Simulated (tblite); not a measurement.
**CuPHOF3 (Cu(PF3)(OH)): GFN2-xTB**

Aim: the energy change on altering one bond length of CuPHOF3 (Cu(PF3)(OH)) at GFN2-xTB, from 2 runs. 

The results are computed with tblite 0.8.0.

32 further runs of the same task are left out: 32 set aside as unsound or not needed.

## 1. The molecule

CuPHOF3: 7 atoms, total charge 0, spin state singlet. SMILES: `[OH][Cu]<-[P](F)(F)F`. The shape comes from GFN2-xTB, which is rough for such elements, and wasn't checked as a minimum. This is one conformer, not always the lowest.

Bond lengths: Cu1–P2 2.133 Å, P2–F3 1.582 Å, P2–F4 1.586 Å, P2–F5 1.587 Å, Cu1–O6 1.753 Å, O6–H7 0.956 Å. Angles: Cu1–P2–F3 122.1°, Cu1–P2–F4 121.7°, Cu1–P2–F5 122.0°, F3–P2–F4 94.8°, F3–P2–F5 94.7°, F4–P2–F5 94.3°, P2–Cu1–O6 174.6°, Cu1–O6–H7 117.3°.

## 2. Energy and forces at GFN2-xTB

The input, run.py:

```python
# GFN2-xTB energy and gradient with ASE
import json
import numpy as np
from ase import Atoms
from tblite.ase import TBLite
from ase.units import kcal, mol as mol_
from ase.units import Debye

system = Atoms(
    symbols=["Cu", "P", "F", "F", "F", "O", "H"],
    positions=[
        [-0.024180, 0.029910, -1.007540],
        [-0.064570, 0.085720, 1.124480],
        [-0.634450, 1.327090, 1.923380],
        [1.261860, -0.028680, 1.986520],
        [-0.855680, -0.992680, 1.978020],
        [-0.089280, 0.116740, -2.757500],
        [0.406300, -0.538090, -3.247370],
    ],
)
start = system.get_positions()

system.calc = TBLite(
    method="GFN2-xTB",
    multiplicity=1,
    accuracy=0.1,
    spin_polarization=1.0,
)
print(f"Energy: {system.get_potential_energy() / (kcal / mol_):.6f} kcal/mol")
print(f"Dipole: {np.linalg.norm(system.get_dipole_moment()) / Debye:.4f} D")
print("Charges:", np.round(system.get_charges(), 4))
print("Forces (eV/angstrom):")
for a, F in zip(system, system.get_forces()):
    print(f"{a.symbol:<2} {F[0]:11.6f} {F[1]:11.6f} {F[2]:11.6f}")
json.dump(dict(energy=system.get_potential_energy(), forces=system.get_forces().tolist(), dipole=system.get_dipole_moment().tolist(), charges=system.get_charges().tolist(),
               symbols=system.get_chemical_symbols(), start=start.tolist(), final=system.positions.tolist()), open("results.json", "w"))
```

Launch:

```sh
$ python run.py
```

Output:

```text
------------------------------------------------------------
  cycle        total energy    energy error   density error
------------------------------------------------------------
      1     -25.18720200784  -2.5240315E+01   2.6252283E-01
      2     -25.28736458726  -1.0016258E-01   1.2887002E-01
      3     -25.31837286222  -3.1008275E-02   5.2162923E-02
      4     -25.31978441214  -1.4115499E-03   2.8370990E-02
      5     -25.32022639788  -4.4198573E-04   1.3273370E-02
      6     -25.32032521631  -9.8818427E-05   6.5518089E-03
      7     -25.32036329063  -3.8074327E-05   2.6670005E-03
      8     -25.32037719985  -1.3909213E-05   1.0636416E-03
      9     -25.32038096080  -3.7609502E-06   4.7514670E-04
     10     -25.32038124117  -2.8037162E-07   1.7579977E-04
     11     -25.32038135763  -1.1646009E-07   4.0295137E-05
     12     -25.32038136170  -4.0760284E-09   1.1923642E-05
     13     -25.32038136189  -1.8288659E-10   3.6679574E-06
     14     -25.32038136193  -4.1417536E-11   1.6063246E-06
------------------------------------------------------------

 total:                                   0.025 sec
Energy: -15888.779187 kcal/mol
Dipole: 2.9201 D
Charges: [ 0.1712  0.6753 -0.1561 -0.1615 -0.1611 -0.6185  0.2508]
Forces (eV/angstrom):
Cu   -0.000129    0.001498   -0.002059
P     0.004185   -0.011858    0.001837
F    -0.006471    0.005109    0.003491
F     0.003309   -0.000181   -0.000863
F    -0.000638    0.006081   -0.002769
O     0.012247   -0.017496   -0.010868
H    -0.012502    0.016847    0.011232
```

Run time: 0.45 s. Hardware: 1 thread of Intel Xeon at 2.50GHz (Skylake/Cascade Lake), shared host.

## 3. The distorted shape at the same level

The input, geom.xyz:

```xyz
7

Cu    -0.018122     0.021539    -1.327340
P     -0.064570     0.085720     1.124480
F     -0.634450     1.327090     1.923380
F      1.261860    -0.028680     1.986520
F     -0.855680    -0.992680     1.978020
O     -0.083222     0.108369    -3.077300
H      0.412358    -0.546461    -3.567170
```

The input, xtb_job.py:

```python
# GFN2-xTB energy and gradient with ASE
import json
import numpy as np
from ase.io import read
from tblite.ase import TBLite
from ase.units import kcal, mol as mol_
from ase.units import Debye

system = read("geom.xyz")
start = system.get_positions()

system.calc = TBLite(
    method="GFN2-xTB",
    charge=0,
    multiplicity=1,
    accuracy=0.1,
    spin_polarization=1.0,
)
print(f"Potential energy: {system.get_potential_energy() / (kcal / mol_):.6f} kcal/mol")
print(f"Dipole: {np.linalg.norm(system.get_dipole_moment()) / Debye:.4f} D")
for a, q in zip(system, system.get_charges()):
    print(f"{a.symbol}{a.index + 1} {q:+.4f}")
print("Forces (eV/angstrom):")
for a, F in zip(system, system.get_forces()):
    print(f"{a.symbol:<2} {F[0]:11.6f} {F[1]:11.6f} {F[2]:11.6f}")
json.dump(dict(energy=system.get_potential_energy(), forces=system.get_forces().tolist(), dipole=system.get_dipole_moment().tolist(), charges=system.get_charges().tolist(),
               symbols=system.get_chemical_symbols(), start=start.tolist(), final=system.positions.tolist()), open("results.json", "w"))
```

Launch:

```sh
$ python xtb_job.py
```

Output:

```text
------------------------------------------------------------
  cycle        total energy    energy error   density error
------------------------------------------------------------
      1     -25.18157813104  -2.5227183E+01   2.6667820E-01
      2     -25.27824089557  -9.6662765E-02   1.3677078E-01
      3     -25.30795267254  -2.9711777E-02   5.4807179E-02
      4     -25.30877961219  -8.2693965E-04   2.8698814E-02
      5     -25.31003812248  -1.2585103E-03   1.4304929E-02
      6     -25.31024684386  -2.0872138E-04   7.2941526E-03
      7     -25.31028338621  -3.6542351E-05   4.5357585E-03
      8     -25.31033323177  -4.9845556E-05   1.3892128E-03
      9     -25.31033707063  -3.8388647E-06   6.0013592E-04
     10     -25.31033765049  -5.7985373E-07   1.3810947E-04
     11     -25.31033769344  -4.2948695E-08   5.9197191E-05
     12     -25.31033770073  -7.2900157E-09   9.5701215E-06
     13     -25.31033770089  -1.5822010E-10   5.7238047E-06
     14     -25.31033770098  -9.5553787E-11   1.3416071E-06
------------------------------------------------------------

 total:                                   0.028 sec
Potential energy: -15882.476695 kcal/mol
Dipole: 3.3561 D
Cu1 +0.1699
P2 +0.7095
F3 -0.1655
F4 -0.1703
F5 -0.1700
O6 -0.6196
H7 +0.2461
Forces (eV/angstrom):
Cu   -0.003367    0.006157    1.816632
P     0.028582   -0.072680   -1.118865
F    -0.009685    0.023540   -0.036935
F     0.009874    0.008997   -0.058223
F    -0.005332    0.007602   -0.066788
O    -0.027221    0.035709   -0.524286
H     0.007150   -0.009325   -0.011535
```

Run time: 1.8 s. Hardware: 1 thread of Intel Xeon at 2.50GHz (Skylake/Cascade Lake), shared host.

## 4. Results

Level: GFN2-xTB.

| quantity | value |
| --- | --- |
| first shape: total energy | -25.32038 Eh |
| first shape: dipole moment | 2.92 D |
| first shape: largest force on an atom | 0.024 eV/Å |
| distorted shape: total energy | -25.31034 Eh |
| distorted shape: dipole moment | 3.36 D |
| distorted shape: largest force on an atom | 1.817 eV/Å |
| energy change with the Cu1–P2 bond stretched from 2.133 to 2.453 Å | 0.273 eV |

What this shows: With the Cu1–P2 bond stretched from 2.133 to 2.453 Å the energy rises by 0.27 eV (6.3 kcal/mol). Mulliken charges (first shape) run from -0.62 on O6 to +0.68 on P2.
